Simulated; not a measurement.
**GaAs: a trial structure relaxed**

Where does GaAs go from the start given, CuPt (L1_1) type (R-3m, No. 166)?

Program: an electronic-structure code. Level of theory: DFT PBE, scalar-relativistic, plane waves, PAW. These are calculated values, not measurements.

### 1 The system as given

It takes space group R-3m (No. 166, trigonal). The conventional cell has a = 3.239 Å, b = 3.239 Å, c = 15.474 Å, α = 90.00°, β = 90.00°, γ = 120.00°. Ga (site symmetry -3m) is surrounded by 6 As at 3.19 Å and 6 Ga at 3.24 Å. Around As (site symmetry -3m) lie 6 Ga at 3.19 Å and 6 As at 3.24 Å.

Structure file:

```cif
data_structure
_symmetry_space_group_name_H-M 'R-3m:H'
_symmetry_Int_Tables_number 166
_cell_length_a 3.2388
_cell_length_b 3.2388
_cell_length_c 15.4744
_cell_angle_alpha 90.000
_cell_angle_beta 90.000
_cell_angle_gamma 120.000
_cell_volume 140.58
loop_
_atom_site_label
_atom_site_type_symbol
_atom_site_symmetry_multiplicity
_atom_site_Wyckoff_symbol
_atom_site_fract_x
_atom_site_fract_y
_atom_site_fract_z
_atom_site_occupancy
Ga1 Ga 3 a 0.00000 0.00000 0.00000 1
As1 As 3 b 0.66667 0.33333 0.83333 1
```

### 2 Probe: one point at the start

input.yaml

```yaml
crystal:
  lattice:
    - [1.6194136809, 0.9349689246, 5.1581324651]
    - [-1.6194136809, 0.9349689246, 5.1581324651]
    - [0.0, -1.8699378492, 5.1581324651]
  atoms:
    - { symbol: Ga, position: [0.0, 0.0, 0.0] }
    - { symbol: As, position: [0.5, 0.5, 0.5] }
basis:
  ecutwfc: 420
kpoints:
  mp_grid: { grid: [6, 6, 6] }
hamiltonian:
  xc: pbe
scf:
  occupations: { method: gaussian, width: 0.1 }
  lower_state_search: "off"
output:
  forces: true
  stress: true
  eigenvalues: true
```

Run with:

```
> dft run input.yaml --threads 1 --pin off --max-ram 2560MiB --backend cpu --events-out ev --progress --plain --runs-dir out
```

Log, cut to the lines that bear on the results:

```text
[...]
SCF converged after 7 iterations
Free energy (F): -8638.456548 eV
[...]
E sigma→0 (E₀):  -8638.451567 eV
Entropy (-TS):   -0.009963 eV (-4.981 meV/atom)
Fermi energy:    8.146385 eV
[...]
--- Forces (eV/Å), atoms counted from 1 ---
  atom   1  Ga     0.00000000    -0.00000000     0.00000000
  atom   2  As     0.00000000    -0.00000000     0.00000000
[...]
--- Stress (GPa, compression-positive) ---
       -6.867090      -0.000000      -0.000000
       -0.000000      -6.867090       0.000000
       -0.000000       0.000000      -8.254337
  P = ⅓ Tr σ = -7.3295 GPa (-73.295 kbar)
--- Band table (eV; the first three rows and the last of 32) ---
  k-point 0: bands = ["-27.8260", "-27.8260", "-27.8030", "-27.8019", "-27.8019", "-6.6872", "-6.6658", "-6.6658", "-6.5918", "-6.5918", "-4.2302", "1.7567", "3.8810", "11.6680", "11.6680", "15.5747", "17.0478", "17.0478"]
[...]
```

Run time: 0.92 s. Hardware: 1 thread of Intel Xeon 6975P-C (Granite Rapids), shared host; peak memory 0.37 GiB.

Read-out: pressure -7.3 GPa, largest force 0.00 eV/Å, gap on this mesh none (metal). With stress or forces this large, a rough relaxation on a coarse mesh goes ahead of the careful one.

### 3 Coarse relaxation

input.yaml, as its differences from that of step 2:

```diff
@@ -21 +21,6 @@
   eigenvalues: true
+relax:
+  adjacent_minimum: "off"
+  f_tol: 0.04
+  max_steps: 70
+  cell: { stress_tol: 0.4 }
```

Run with:

```
> dft run input.yaml --threads 1 --pin off --max-ram 2560MiB --backend cpu --events-out ev --progress --plain --runs-dir out
```

Log:

```text
Warning: RAYON_NUM_THREADS=1 ignored (pool sized by the plan → 1); use --threads N
basis.fft_grid_basis auto: the FFT boxes are laid along the combinations [[1, 0, -1], [0, 1, -1], [0, 0, 1]] of the cell's own vectors, 3.239, 3.239 and 5.487 Å long. The dense box has 24×24×40 points. Along the cell's own vectors, as sized, it would have 40×40×40, 2.78 times as many. Of the 12 symmetry operations that the crystal satisfies within crystal.symmetry.tolerance (time reversal apart; of a slab, those that keep its plane) the dense box along the cell's own vectors carries 12, and the one as laid loses 8 of those. basis.fft_grid_basis: typed keeps the cell's own vectors: state it where this run's energies or levels are differenced outside the engine with another run's, or held beside a run that keeps those vectors.
Engine: dft, x86_64-unknown-linux-gnu
Pseudopotentials: kind: paw
Pseudopotential: Ga, paw, valence charge 13, recommended cutoff 420 eV (normal), Ga.paw
Pseudopotential: As, paw, valence charge 15, recommended cutoff 420 eV (normal), As.paw
Functional definition: PBE
  parameter kappa = 0.804
  parameter beta = 0.06672455060314922
  exchange = pbe_x(kappa = kappa, mu = beta*pi^2/3)
  correlation = pbe_c(beta = beta)
Crystal: 2 atoms, lattice volume = 46.860 Å³
Basis set: ecut = 420 eV, 923 PW (Γ), FFT grids on a1−a3, a2−a3, a3, exchange–correlation on 48×48×80 points (8 copies of the dense FFT grid, shifted against one another)
Bands: 18, of which v1, the nominal top of the filled ones, is band 14 counted from 1 (13 counted from 0)
Symmetry: 12 space group operations
Space group: R-3m (ITA 166), of the structure as read, at distance tolerance 3.6e-5 Å
k-points: 32 of 216
Non-local potential: Ga, projectors of the file, l = 0: 2, l = 1: 2, l = 2: 3, l = 3: 1
Non-local potential: As, projectors of the file, l = 0: 2, l = 1: 2, l = 2: 3, l = 3: 1
PAW form: soft (Blöchl's): semilocal exchange-correlation on the pseudo side does not see the compensation charge
PAW one-centre angular grid: Ga, 590 points (default); XC on 64 Gauss nodes
PAW one-centre angular grid: As, 590 points (default); XC on 64 Gauss nodes
Initial density: superposition of atomic densities (neutral atoms: chi_scale 0, normalization atom), corrected by the library's trained network
Initial wavefunctions: pseudopotential atomic-orbital guess
Functional: x = pbe(κ = 0.804, μ = 0.2195149727645171), c = pbe(β = 0.06672455060314922)
SCF iter   1: F=—  HF=-8638.458470 eV  |F-HF|=—  |Δ(HF+E_count)|=         —  Δρ=2.85e-3  dr2=5.99e-3  ethr=1.77e-3  ⟨swp⟩=5.2  Hψ=2409  notcnv=0
preconditioner: auto → Kerker (q_TF=auto, 2.504 Å⁻¹)  [metal: Δε(μ)=0.086 eV  Ē_g=13.857 eV  σ=0.100 eV  W_gap=0.40  n_scr=16 (ndim 8)  ℏωp=23.0 eV  f_vac=0.000  D(μ)=1.95/eV (n_scr^D=16)]
SCF iter   2: F=—  HF=-8638.457288 eV  |F-HF|=—  |Δ(HF+E_count)|=   1.18e-3  Δρ=1.75e-3  dr2=2.59e-3  ethr=2.14e-5  ⟨swp⟩=1.0  Hψ=832  notcnv=0
SCF iter   3: F=—  HF=-8638.456726 eV  |F-HF|=—  |Δ(HF+E_count)|=   5.62e-4  Δρ=4.43e-4  dr2=1.41e-4  ethr=9.24e-6  ⟨swp⟩=2.0  Hψ=1002  notcnv=0
SCF iter   4: F=—  HF=-8638.456555 eV  |F-HF|=—  |Δ(HF+E_count)|=   1.71e-4  Δρ=2.41e-4  dr2=3.47e-5  ethr=5.05e-7  ⟨swp⟩=2.0  Hψ=992  notcnv=0
SCF iter   5: F=—  HF=-8638.456551 eV  |F-HF|=—  |Δ(HF+E_count)|=   3.81e-6  Δρ=8.82e-5  dr2=4.07e-6  ethr=1.24e-7  ⟨swp⟩=2.0  Hψ=985  notcnv=0
SCF iter   6: F=—  HF=-8638.456549 eV  |F-HF|=—  |Δ(HF+E_count)|=   2.08e-6  Δρ=5.53e-5  dr2=9.51e-7  ethr=1.45e-8  ⟨swp⟩=2.0  Hψ=1003  notcnv=0
SCF iter   7: F=-8638.456548 eV  HF=-8638.456548 eV  |F-HF|=5.23e-8  |Δ(HF+E_count)|=   1.08e-6  Δρ=1.25e-5  dr2=5.16e-8  ethr=3.57e-10  ⟨swp⟩=4.0  Hψ=2605  notcnv=0
SCF 1 converged in 7 iterations: F = -8638.456548 eV  dr2 = 5.16e-8
relax step   1: F+E_penalty+E_count = -8638.45654791 eV  Δ(F+E_penalty+E_count) = +0.000e0 eV  max|allowed force component| = 3.366e-29 eV/Å  Δτ_max = 0.0000 Å  P = -7.330 GPa  Ω = 46.860 Å³  (7 SCF iters, dr2 threshold 1.00e-7 eV, accepted)
Crystal: 2 atoms, lattice volume = 41.153 Å³
Basis set: ecut = 420 eV, 809 PW (Γ), FFT grids on a1−a3, a2−a3, a3, exchange–correlation on 48×48×80 points (8 copies of the dense FFT grid, shifted against one another)
Initial density: handed on by an earlier stage of this run
Initial wavefunctions: those handed on with the density
iter 1 solved again at ethr=8.94e-5 eV; its pass at ethr=3.10e-3 eV (dr2=2.50e-2 eV) is discarded
SCF iter   1: F=—  HF=-8638.662904 eV  |F-HF|=—  |Δ(HF+E_count)|=         —  Δρ=4.00e-3  dr2=2.50e-2  ethr=8.94e-5  ⟨swp⟩=1.0  Hψ=3202  notcnv=0
preconditioner: auto → Kerker (q_TF=auto, 2.559 Å⁻¹)  [metal: Δε(μ)=0.050 eV  Ē_g=14.479 eV  σ=0.100 eV  W_gap=0.27  n_scr=14 (ndim 8)  ℏωp=24.6 eV  f_vac=0.000  D(μ)=1.60/eV (n_scr^D=16)]
SCF iter   2: F=—  HF=-8638.659175 eV  |F-HF|=—  |Δ(HF+E_count)|=   3.73e-3  Δρ=2.44e-3  dr2=1.06e-2  ethr=8.94e-5  ⟨swp⟩=1.0  Hψ=576  notcnv=0
SCF iter   3: F=—  HF=-8638.656523 eV  |F-HF|=—  |Δ(HF+E_count)|=   2.65e-3  Δρ=7.80e-4  dr2=5.75e-4  ethr=3.78e-5  ⟨swp⟩=2.2  Hψ=787  notcnv=0
SCF iter   4: F=—  HF=-8638.656265 eV  |F-HF|=—  |Δ(HF+E_count)|=   2.58e-4  Δρ=4.24e-4  dr2=9.15e-5  ethr=2.06e-6  ⟨swp⟩=2.0  Hψ=1020  notcnv=0
SCF iter   5: F=—  HF=-8638.656254 eV  |F-HF|=—  |Δ(HF+E_count)|=   1.15e-5  Δρ=1.37e-4  dr2=7.57e-6  ethr=3.27e-7  ⟨swp⟩=2.0  Hψ=853  notcnv=0
SCF iter   6: F=—  HF=-8638.656245 eV  |F-HF|=—  |Δ(HF+E_count)|=   9.22e-6  Δρ=6.24e-5  dr2=1.45e-6  ethr=2.70e-8  ⟨swp⟩=2.0  Hψ=1014  notcnv=0
SCF iter   7: F=-8638.656244 eV  HF=-8638.656244 eV  |F-HF|=5.04e-8  |Δ(HF+E_count)|=   4.89e-7  Δρ=1.61e-5  dr2=9.98e-8  ethr=7.14e-10  ⟨swp⟩=2.6  Hψ=2212  notcnv=0
SCF 2 converged in 7 iterations: F = -8638.656244 eV  dr2 = 9.98e-8
relax step   2: F+E_penalty+E_count = -8638.65624406 eV  Δ(F+E_penalty+E_count) = -1.997e-1 eV  max|allowed force component| = 9.466e-30 eV/Å  Δτ_max = 0.0000 Å  P = -3.055 GPa  Ω = 41.153 Å³  energy of the carried Pulay correction = +1.034e-3 eV  (7 SCF iters, dr2 threshold 2.00e-7 eV, accepted)
Crystal: 2 atoms, lattice volume = 37.804 Å³
Basis set: ecut = 420 eV, 711 PW (Γ), FFT grids on a1−a3, a2−a3, a3, exchange–correlation on 48×48×80 points (8 copies of the dense FFT grid, shifted against one another)
iter 1 solved again at ethr=4.03e-5 eV; its pass at ethr=3.10e-3 eV (dr2=1.13e-2 eV) is discarded
SCF iter   1: F=—  HF=-8638.687315 eV  |F-HF|=—  |Δ(HF+E_count)|=         —  Δρ=3.04e-3  dr2=1.13e-2  ethr=4.03e-5  ⟨swp⟩=1.9  Hψ=3478  notcnv=0
preconditioner: auto → Kerker (q_TF=auto, 2.595 Å⁻¹)  [metal: Δε(μ)=0.052 eV  Ē_g=14.833 eV  σ=0.100 eV  W_gap=0.29  n_scr=14 (ndim 8)  ℏωp=25.6 eV  f_vac=0.000  D(μ)=1.50/eV (n_scr^D=16)]
SCF iter   2: F=—  HF=-8638.685591 eV  |F-HF|=—  |Δ(HF+E_count)|=   1.72e-3  Δρ=1.83e-3  dr2=4.51e-3  ethr=4.02e-5  ⟨swp⟩=1.0  Hψ=576  notcnv=0
SCF iter   3: F=—  HF=-8638.684555 eV  |F-HF|=—  |Δ(HF+E_count)|=   1.04e-3  Δρ=5.94e-4  dr2=1.72e-4  ethr=1.61e-5  ⟨swp⟩=2.8  Hψ=1012  notcnv=0
SCF iter   4: F=—  HF=-8638.684437 eV  |F-HF|=—  |Δ(HF+E_count)|=   1.19e-4  Δρ=2.67e-4  dr2=2.05e-5  ethr=6.15e-7  ⟨swp⟩=2.0  Hψ=1010  notcnv=0
SCF iter   5: F=—  HF=-8638.684436 eV  |F-HF|=—  |Δ(HF+E_count)|=   8.49e-7  Δρ=6.77e-5  dr2=2.32e-6  ethr=7.32e-8  ⟨swp⟩=2.1  Hψ=939  notcnv=0
SCF iter   6: F=—  HF=-8638.684434 eV  |F-HF|=—  |Δ(HF+E_count)|=   1.76e-6  Δρ=3.53e-5  dr2=3.79e-7  ethr=8.30e-9  ⟨swp⟩=2.0  Hψ=1017  notcnv=0
SCF iter   7: F=-8638.684434 eV  HF=-8638.684434 eV  |F-HF|=1.87e-8  |Δ(HF+E_count)|=   1.15e-7  Δρ=9.43e-6  dr2=3.69e-8  ethr=7.14e-10  ⟨swp⟩=5.9  Hψ=2775  notcnv=0
SCF 3 converged in 7 iterations: F = -8638.684434 eV  dr2 = 3.69e-8
relax step   3: F+E_penalty+E_count = -8638.68443394 eV  Δ(F+E_penalty+E_count) = -2.819e-2 eV  max|allowed force component| = 3.155e-30 eV/Å  Δτ_max = 0.0000 Å  P = +1.402 GPa  Ω = 37.804 Å³  energy of the carried Pulay correction = +1.705e-3 eV  (7 SCF iters, dr2 threshold 2.00e-7 eV, accepted)
Crystal: 2 atoms, lattice volume = 38.536 Å³
Basis set: ecut = 420 eV, 729 PW (Γ), FFT grids on a1−a3, a2−a3, a3, exchange–correlation on 48×48×80 points (8 copies of the dense FFT grid, shifted against one another)
iter 1 solved again at ethr=4.46e-6 eV; its pass at ethr=3.10e-3 eV (dr2=1.25e-3 eV) is discarded
SCF iter   1: F=—  HF=-8638.691389 eV  |F-HF|=—  |Δ(HF+E_count)|=         —  Δρ=9.81e-4  dr2=1.25e-3  ethr=4.46e-6  ⟨swp⟩=1.9  Hψ=3563  notcnv=0
preconditioner: auto → none  [insulator: Δε(μ)=0.114 eV  Ē_g=14.703 eV  σ=0.100 eV  W_gap=0.51  n_scr=14 (ndim 8)  ℏωp=25.4 eV  f_vac=0.000  D(μ)=1.41/eV (n_scr^D=14)  ε∞_Penn≈4.0]
SCF iter   2: F=—  HF=-8638.691064 eV  |F-HF|=—  |Δ(HF+E_count)|=   3.26e-4  Δρ=2.99e-4  dr2=4.25e-5  ethr=4.45e-6  ⟨swp⟩=1.8  Hψ=636  notcnv=0
SCF iter   3: F=—  HF=-8638.691056 eV  |F-HF|=—  |Δ(HF+E_count)|=   7.92e-6  Δρ=1.06e-4  dr2=1.86e-6  ethr=1.52e-7  ⟨swp⟩=2.0  Hψ=727  notcnv=0
iter 4 did not close the SCF: its close was put off for the readings that it lacked (scf_convergence_deferred on its scf_iter line)
SCF iter   4: F=-8638.691056 eV  HF=-8638.691056 eV  |F-HF|=1.01e-7  |Δ(HF+E_count)|=   5.48e-7  Δρ=1.25e-5  dr2=4.52e-8  ethr=6.64e-9  ⟨swp⟩=2.2  Hψ=921  notcnv=0
iter 5 did not close the SCF: its close was put off for the readings that it lacked (scf_convergence_deferred on its scf_iter line)
SCF iter   5: F=-8638.691056 eV  HF=-8638.691056 eV  |F-HF|=1.02e-8  |Δ(HF+E_count)|=   3.28e-8  Δρ=5.36e-6  dr2=8.22e-9  ethr=1.61e-10  ⟨swp⟩=2.5  Hψ=1027  notcnv=0
SCF iter   6: F=-8638.691056 eV  HF=-8638.691056 eV  |F-HF|=7.28e-11  |Δ(HF+E_count)|=   2.68e-9  Δρ=9.20e-7  dr2=1.93e-10  ethr=2.94e-11  ⟨swp⟩=2.0  Hψ=1908  notcnv=0
SCF 4 converged in 6 iterations: F = -8638.691056 eV  dr2 = 1.93e-10
relax step   4: F+E_penalty+E_count = -8638.69105626 eV  Δ(F+E_penalty+E_count) = -6.622e-3 eV  max|allowed force component| = 7.889e-30 eV/Å  Δτ_max = 0.0000 Å  P = +0.246 GPa  Ω = 38.536 Å³  energy of the carried Pulay correction = +1.552e-3 eV  (6 SCF iters, dr2 threshold 2.00e-7 eV, accepted)
Crystal: 2 atoms, lattice volume = 38.642 Å³
Basis set: ecut = 420 eV, 741 PW (Γ), FFT grids on a1−a3, a2−a3, a3, exchange–correlation on 48×48×80 points (8 copies of the dense FFT grid, shifted against one another)
iter 1 solved again at ethr=3.47e-6 eV; its pass at ethr=3.10e-3 eV (dr2=9.73e-4 eV) is discarded
SCF iter   1: F=—  HF=-8638.693304 eV  |F-HF|=—  |Δ(HF+E_count)|=         —  Δρ=1.03e-3  dr2=9.83e-4  ethr=3.47e-6  ⟨swp⟩=2.9  Hψ=4090  notcnv=0
preconditioner: auto → none  [insulator: Δε(μ)=0.117 eV  Ē_g=14.686 eV  σ=0.100 eV  W_gap=0.50  n_scr=14 (ndim 8)  ℏωp=25.3 eV  f_vac=0.000  D(μ)=1.16/eV (n_scr^D=2)  ε∞_Penn≈4.0]
SCF iter   2: F=—  HF=-8638.693093 eV  |F-HF|=—  |Δ(HF+E_count)|=   2.10e-4  Δρ=5.08e-4  dr2=2.18e-4  ethr=3.47e-6  ⟨swp⟩=1.9  Hψ=675  notcnv=0
SCF iter   3: F=—  HF=-8638.693038 eV  |F-HF|=—  |Δ(HF+E_count)|=   5.54e-5  Δρ=2.39e-4  dr2=1.90e-5  ethr=7.79e-7  ⟨swp⟩=1.9  Hψ=664  notcnv=0
SCF iter   4: F=—  HF=-8638.693035 eV  |F-HF|=—  |Δ(HF+E_count)|=   2.78e-6  Δρ=6.41e-5  dr2=1.12e-6  ethr=6.79e-8  ⟨swp⟩=2.0  Hψ=850  notcnv=0
SCF iter   5: F=-8638.693035 eV  HF=-8638.693035 eV  |F-HF|=4.82e-8  |Δ(HF+E_count)|=   1.77e-7  Δρ=2.50e-5  dr2=1.14e-7  ethr=7.14e-10  ⟨swp⟩=7.4  Hψ=3171  notcnv=0
SCF 5 converged in 5 iterations: F = -8638.693035 eV  dr2 = 1.14e-7
relax step   5: F+E_penalty+E_count = -8638.69303549 eV  Δ(F+E_penalty+E_count) = -1.979e-3 eV  max|allowed force component| = 1.262e-29 eV/Å  Δτ_max = 0.0000 Å  P = +0.249 GPa  Ω = 38.642 Å³  energy of the carried Pulay correction = +1.529e-3 eV  (5 SCF iters, dr2 threshold 2.00e-7 eV, accepted)
Basis set: ecut = 420 eV, 741 PW (Γ), FFT grids on a1−a3, a2−a3, a3, exchange–correlation on 48×48×72 points (8 copies of the dense FFT grid, shifted against one another)
Initial wavefunctions: pseudopotential atomic-orbital guess (no wavefunctions were taken with the density)
iter 1 solved again at ethr=1.63e-8 eV; its pass at ethr=3.10e-3 eV (dr2=4.57e-6 eV) is discarded
SCF iter   1: F=—  HF=-8638.691595 eV  |F-HF|=—  |Δ(HF+E_count)|=         —  Δρ=1.98e-4  dr2=5.61e-6  ethr=1.63e-8  ⟨swp⟩=3.0  Hψ=3949  notcnv=0
preconditioner: auto → Kerker (q_TF=auto, 2.586 Å⁻¹)  [metal: Δε(μ)=0.102 eV  Ē_g=14.690 eV  σ=0.100 eV  W_gap=0.45  n_scr=14 (ndim 8)  ℏωp=25.3 eV  f_vac=0.000  D(μ)=1.20/eV (n_scr^D=2)]
SCF iter   2: F=—  HF=-8638.691591 eV  |F-HF|=—  |Δ(HF+E_count)|=   3.13e-6  Δρ=2.01e-4  dr2=7.22e-6  ethr=1.63e-8  ⟨swp⟩=2.0  Hψ=953  notcnv=0
SCF iter   3: F=—  HF=-8638.691594 eV  |F-HF|=—  |Δ(HF+E_count)|=   2.65e-6  Δρ=4.97e-5  dr2=4.83e-7  ethr=1.63e-8  ⟨swp⟩=2.0  Hψ=839  notcnv=0
SCF iter   4: F=—  HF=-8638.691591 eV  |F-HF|=—  |Δ(HF+E_count)|=   3.58e-6  Δρ=1.17e-5  dr2=5.75e-8  ethr=1.72e-9  ⟨swp⟩=2.0  Hψ=850  notcnv=0
SCF iter   5: F=—  HF=-8638.691591 eV  |F-HF|=—  |Δ(HF+E_count)|=   3.61e-8  Δρ=5.69e-6  dr2=9.41e-9  ethr=2.05e-10  ⟨swp⟩=2.0  Hψ=1006  notcnv=0
SCF iter   6: F=-8638.691591 eV  HF=-8638.691591 eV  |F-HF|=2.31e-10  |Δ(HF+E_count)|=   1.01e-8  Δρ=1.27e-6  dr2=6.07e-10  ethr=4.57e-12  ⟨swp⟩=2.7  Hψ=2315  notcnv=0
SCF 6 converged in 6 iterations: F = -8638.691591 eV  dr2 = 6.07e-10
relax step   6: F+E_penalty+E_count = -8638.69159060 eV  Δ(F+E_penalty+E_count) = +1.445e-3 eV  max|allowed force component| = 5.341e-32 eV/Å  Δτ_max = 0.0000 Å  P = +0.241 GPa  Ω = 38.642 Å³  stress off target by 3.50e-1 GPa  SCF on the basis re-selected at this cell (its energy is not comparable with the rows above)  (6 SCF iters)
basis re-selected at this cell: Δ(F+E_penalty+E_count) = +1.445e-3 eV, ΔP = -0.007 GPa vs the last step (what re-selecting the basis moved, of the pressure what is left beyond the Pulay correction that the steps carried, after the strain that the cell walked since its last selection, with what the two solves' SCF thresholds leave and, on support functions, any second-order correction that the steps lacked; it is no measure of the basis error at this ecutwfc). The dense FFT grid was sized anew with the basis: this SCF ran on 24×24×36 points, the steps before it on 24×24×40, so part of this shift can come from that change (see relax.cell in the input reference). This SCF's stress stands 3.50e-1 GPa from its target on what of the cell is left free (relax.cell.stress_tol is 4.00e-1 GPa) and its largest allowed force component is 5.34e-32 eV/Å (relax.f_tol is 4.00e-2 eV/Å): within both
SCF converged after 6 iterations
Free energy (F): -8638.691591 eV
Harris-Foulkes:  -8638.691591 eV  (|F-HF|=2.31e-10)
Internal energy: -8638.685586 eV  (E = F + TS)
E sigma→0 (E₀):  -8638.688589 eV
Entropy (-TS):   -0.006004 eV (-3.002 meV/atom)
Fermi energy:    10.940718 eV
--- Per-component energies (eV) ---
  E_band       = -249.970049
  E_kinetic    = 216.231918
  E_local      = -3284.464405  (includes V_loc(G=0)·N_el)
  E_nonlocal   = -248.962318
  E_hartree    = 1687.861508
  E_xc         = -148.587742
  E_vxc        = -137.239898  (∫ρ·V_xc dr)
  E_paw        = -3819.250547  (= ΣΔE_a)
  E_vpaw       = -171.259276  (= ΣTr[D̂ρ^β])
  E_aug_tail   = -0.000123  (compensation charges beyond the density's cutoff)
  E_ewald      = -3041.513879
  E_smearing   = -0.006004  (= −TS)
  E_closure    = 0.000000  (closes the sum)
  Σ components = -8638.691591   (vs F -8638.691591, Δ=0.00e0)
--- Forces (eV/Å), atoms counted from 1 ---
  atom   1  Ga    -0.00000000     0.00000000     0.00000000
  atom   2  As     0.00000000     0.00000000     0.00000000
  max |Σ_I F_I| component: 1.68e-29 eV/Å
--- Stress (GPa, compression-positive) ---
        0.187179      -0.000000      -0.000000
       -0.000000       0.187179      -0.000000
       -0.000000      -0.000000       0.349968
  P = ⅓ Tr σ = 0.2414 GPa (2.414 kbar)
--- Band table (eV; the first three rows and the last of 32) ---
  k-point 0: bands = ["-25.3152", "-25.3152", "-25.3121", "-25.3012", "-25.3012", "-4.0902", "-4.0126", "-4.0126", "-3.9213", "-3.9213", "-2.8211", "4.8177", "5.7260", "14.6822", "14.6822", "20.5077", "20.5819", "20.7129"]
  k-point 1: bands = ["-25.3163", "-25.3096", "-25.3082", "-25.3036", "-25.3017", "-4.0573", "-4.0195", "-3.9751", "-3.9521", "-3.9276", "-2.2940", "4.9166", "6.7100", "11.6828", "13.8967", "16.7908", "18.7871", "18.8181"]
  k-point 2: bands = ["-25.3193", "-25.3085", "-25.3033", "-25.2997", "-25.2980", "-4.0752", "-4.0103", "-3.9627", "-3.9411", "-3.8978", "-0.7925", "5.4098", "7.7983", "9.1119", "12.4227", "12.7974", "16.0187", "16.9337"]
  k-point 31: bands = ["-25.3152", "-25.3152", "-25.3119", "-25.3012", "-25.3012", "-4.0419", "-4.0133", "-4.0133", "-3.9216", "-3.9216", "-2.2626", "1.2420", "13.0207", "14.2992", "14.7607", "14.7607", "19.3978", "19.3978"]
--- Relaxed structure (5 steps of the walk, 5 accepted, 1 SCFs on fresh bases) ---
  F+E_penalty+E_count = -8638.69159060 eV   max|allowed force component| = 5.341e-32 eV/Å   (the final SCF, on the basis selected at the relaxed cell)
  cell:  # Å, volume = 38.6417 Å³
    - [1.5540612075208036, 0.897237656499291, 4.6187976766334575]
    - [-1.5540612075208036, 0.897237656499291, 4.6187976766334575]
    - [1.1242037886812739e-32, -1.7944753129985813, 4.6187976766334575]
  atoms:
    - { symbol: Ga, position: [2.0558803447425894e-34, 1.2630296288325472e-34, 1.6594549867875686e-34] }
    - { symbol: As, position: [0.49999999999999994, 0.49999999999999994, 0.4999999999999999] }
```

Run time: 5.8 s. Hardware: 1 thread of Intel Xeon 6975P-C (Granite Rapids), shared host; peak memory 0.39 GiB.

Step by step:

| step | E - E(step 1) (eV/cell) | largest force component (eV/Å) | pressure (GPa) | volume (Å³) |
| --- | --- | --- | --- | --- |
| 1 | 0.0000 | 0.0000 | -7.33 | 46.86 |
| 2 | -0.1997 | 0.0000 | -3.06 | 41.15 |
| 3 | -0.2279 | 0.0000 | 1.40 | 37.80 |
| 4 | -0.2345 | 0.0000 | 0.25 | 38.54 |
| 5 | -0.2365 | 0.0000 | 0.25 | 38.64 |
| 6 | -0.2350 | 0.0000 | 0.24 | 38.64 |

Step 1 is the start. Step 6 repeats the geometry before it on a plane-wave basis chosen anew for that cell, so its energy need not be comparable with the rows above.

Lengths and angles in the start's conventional setting:

|  | before | after | change |
| --- | --- | --- | --- |
| a (Å) | 3.239 | 3.108 | -4.0 % |
| b (Å) | 3.239 | 3.108 | -4.0 % |
| c (Å) | 15.474 | 13.856 | -10.5 % |
| volume (Å³/atom) | 23.43 | 19.32 | -17.5 % |
| shortest distance (Å) | 3.186 | 2.925 | -8.2 % |
| space group (0.01 Å) | R-3m | R-3m | same |

The run keeps the 12 symmetry operations of the start, so it could not have lowered the symmetry.

(Part 1 of 2 ends here.)
